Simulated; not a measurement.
# B12Ru: what a guessed cell relaxes into

Where does this trial cell of B12Ru go when cell and atoms are let free?

Computed with an electronic-structure code (DFT PBE, scalar-relativistic, plane waves, PAW, unless a step's input says otherwise).

## Step 1: Starting point

The structure is trigonal, space group R-3m (No. 166). Conventional cell: a = 5.192 Å, b = 5.192 Å, c = 14.253 Å, α = 90.00°, β = 90.00°, γ = 120.00°. Around B (site symmetry 2/m) lie 2 B at 1.69 Å. Around B (site symmetry 2/m) lie 2 B at 1.54 Å. B (site symmetry 3m) has 1 B at 1.23 Å as nearest neighbours. B (site symmetry 3m) is surrounded by 2 B at 1.77 to 1.95 Å. Ru (site symmetry -3m) has 12 B at 2.60 to 2.81 Å as nearest neighbours.

Coordinates:

```
B Ru
1.0
     2.59591    1.49875    4.75093
    -2.59591    1.49875    4.75093
     0.00000   -2.99749    4.75093
B Ru
12 1
Direct
  0.00000 0.00000 0.50000
  0.50000 0.00000 0.00000
  0.00000 0.50000 0.00000
  0.50000 0.50000 0.00000
  0.00000 0.50000 0.50000
  0.50000 0.00000 0.50000
  0.22100 0.22100 0.22100
  0.77900 0.77900 0.77900
  0.43156 0.43156 0.43156
  0.56844 0.56844 0.56844
  0.30722 0.30722 0.30722
  0.69278 0.69278 0.69278
  0.00000 0.00000 0.00000
```

Recipe of the guess: random cell by space group and Wyckoff sites (R-3m, No. 166). Lengths come from tabulated atomic sizes and are only a guess.

## Step 2: Probe: one point on a coarse mesh

Input file input.yaml:

```yaml
crystal:
  lattice:
    - [2.59590503, 1.49874647, 4.75092706]
    - [-2.59590503, 1.49874647, 4.75092706]
    - [0.0, -2.99749293, 4.75092706]
  atoms:
    - { symbol: B, position: [0.0, 0.0, 0.5] }
    - { symbol: B, position: [0.5, 0.0, 0.0] }
    - { symbol: B, position: [0.0, 0.5, 0.0] }
    - { symbol: B, position: [0.5, 0.5, 0.0] }
    - { symbol: B, position: [0.0, 0.5, 0.5] }
    - { symbol: B, position: [0.5, 0.0, 0.5] }
    - { symbol: B, position: [0.22099639, 0.22099639, 0.22099639] }
    - { symbol: B, position: [0.77900361, 0.77900361, 0.77900361] }
    - { symbol: B, position: [0.43156348, 0.43156348, 0.43156348] }
    - { symbol: B, position: [0.56843652, 0.56843652, 0.56843652] }
    - { symbol: B, position: [0.30721664, 0.30721664, 0.30721664] }
    - { symbol: B, position: [0.69278336, 0.69278336, 0.69278336] }
    - { symbol: Ru, position: [0.0, 0.0, 0.0] }
basis:
  ecutwfc: 420
kpoints:
  mp_grid: { grid: [6, 6, 6] }
hamiltonian:
  xc: pbe
scf:
  occupations: { method: gaussian, width: 0.1 }
  lower_state_search: "off"
output:
  forces: true
  stress: true
  eigenvalues: true
```

On the command line:

```console
$ dft run input.yaml --threads 1 --pin off --max-ram 2560MiB --backend cpu --events-out ev --progress --plain --runs-dir out
```

The program printed:

```text
[... 32 lines left out ...]
SCF 1 converged in 7 iterations: F = -7723.470149 eV  dr2 = 1.41e-8
SCF converged after 7 iterations
Free energy (F): -7723.470149 eV
Harris-Foulkes:  -7723.470149 eV  (|F-HF|=4.65e-9)
Internal energy: -7723.434256 eV  (E = F + TS)
E sigma→0 (E₀):  -7723.452202 eV
Entropy (-TS):   -0.035893 eV (-2.761 meV/atom)
Fermi energy:    10.135966 eV
--- Per-component energies (eV) ---
  E_band       = -115.331396
  E_kinetic    = 1099.217089
  E_local      = -2548.887233  (includes V_loc(G=0)·N_el)
  E_nonlocal   = 510.556555
  E_hartree    = 886.390721
  E_xc         = -571.520160
  E_vxc        = -690.150833  (∫ρ·V_xc dr)
  E_paw        = -4408.136180  (= ΣΔE_a)
  E_vpaw       = -258.844575  (= ΣTr[D̂ρ^β])
  E_aug_tail   = -0.000214  (compensation charges beyond the density's cutoff)
  E_ewald      = -2691.054833
  E_smearing   = -0.035893  (= −TS)
  E_closure    = 0.000000  (closes the sum)
  Σ components = -7723.470149   (vs F -7723.470149, Δ=0.00e0)
--- Forces (eV/Å), atoms counted from 1 ---
  atom   1  B     -0.00000000    -0.00000000     0.00000000
  atom   2  B     -0.00000000     0.00000000    -0.00000000
  atom   3  B     -0.00000000     0.00000000     0.00000000
  atom   4  B      0.00000000     0.00000000    -0.00000000
  atom   5  B      0.00000000     0.00000000    -0.00000000
  atom   6  B      0.00000000    -0.00000000     0.00000000
  atom   7  B      0.00000000    -0.00000001   -20.86910989
  atom   8  B      0.00000000     0.00000001    20.86910989
  atom   9  B     -0.00000000     0.00000000     0.03715632
  atom  10  B     -0.00000000    -0.00000000    -0.03715632
  atom  11  B      0.00000000     0.00000001    23.22094023
  atom  12  B      0.00000000    -0.00000001   -23.22094023
  atom  13  Ru     0.00000000     0.00000000     0.00000000
  max |Σ_I F_I| component: 7.11e-15 eV/Å
--- Stress (GPa, compression-positive) ---
       18.240059       0.000000       0.000000
       -0.000000      18.240059       0.000000
       -0.000000       0.000000      52.572521
  P = ⅓ Tr σ = 29.6842 GPa (296.842 kbar)
--- Band table (eV; the first three rows and the last of 32) ---
  k-point 0: bands = ["-61.6719", "-31.7228", "-31.7228", "-31.6870", "-4.9529", "-2.0856", "-0.2605", "-0.1295", "0.9480", "0.9480", "2.6061", "3.0140", "3.0140", "3.5873", "4.4402", "4.4402", "4.8602", "4.8602", "5.7951", "9.5777", "9.6082", "9.6082", "10.0603", "10.0603", "10.3989", "10.3989", "10.5747", "11.1528", "11.1528", "11.2304", "11.9223", "11.9301", "11.9301", "13.6846", "13.6846", "13.8207", "15.5700", "15.5700", "16.2417"]
  k-point 1: bands = ["-61.6719", "-31.7228", "-31.7228", "-31.6870", "-4.8114", "-2.3596", "-0.4728", "0.1125", "0.9381", "1.1121", "1.9594", "2.7471", "3.2289", "3.3319", "4.3098", "4.8635", "5.5328", "5.7090", "5.9481", "9.1496", "9.4355", "9.5786", "9.8184", "9.8306", "10.2344", "10.4035", "10.4438", "10.8637", "10.9005", "11.4404", "12.0688", "12.1145", "12.2237", "13.6981", "13.7650", "13.9289", "15.2431", "15.2571", "15.9478"]
  k-point 2: bands = ["-61.6719", "-31.7228", "-31.7228", "-31.6870", "-4.4165", "-2.9709", "-0.6070", "0.2939", "0.9375", "1.1745", "1.3307", "2.2869", "3.2032", "3.6646", "4.6170", "5.0728", "6.1729", "7.0236", "7.1848", "8.3790", "8.9897", "9.0120", "9.6223", "9.7483", "9.7673", "9.9578", "10.1417", "10.2160", "10.3745", "11.7713", "12.4310", "12.4694", "13.2692", "13.3840", "13.6549", "14.0862", "14.6110", "14.6923", "15.6435"]
  k-point 31: bands = ["-61.6719", "-31.7228", "-31.7228", "-31.6870", "-4.4508", "-2.8810", "-1.5768", "0.8833", "0.8833", "1.3219", "2.2208", "2.2208", "3.4758", "4.4035", "4.7905", "5.9248", "5.9248", "6.8517", "6.8517", "7.7247", "7.7247", "8.1414", "8.4159", "8.4159", "9.9078", "10.0819", "10.0819", "10.2645", "10.2645", "11.6266", "11.6266", "12.3388", "13.0542", "14.3984", "14.5345", "14.5345", "15.3496", "16.2665", "16.2665"]
```

Run time: 6.9 s. Hardware: 1 thread of Arm Neoverse V2, shared host; peak memory 0.41 GiB.

Read-out: pressure 29.7 GPa, largest force 23.22 eV/Å, gap on this mesh none (metal). A guess like this is first relaxed loosely on the coarse mesh.

(Continued in part 2 of 3.)
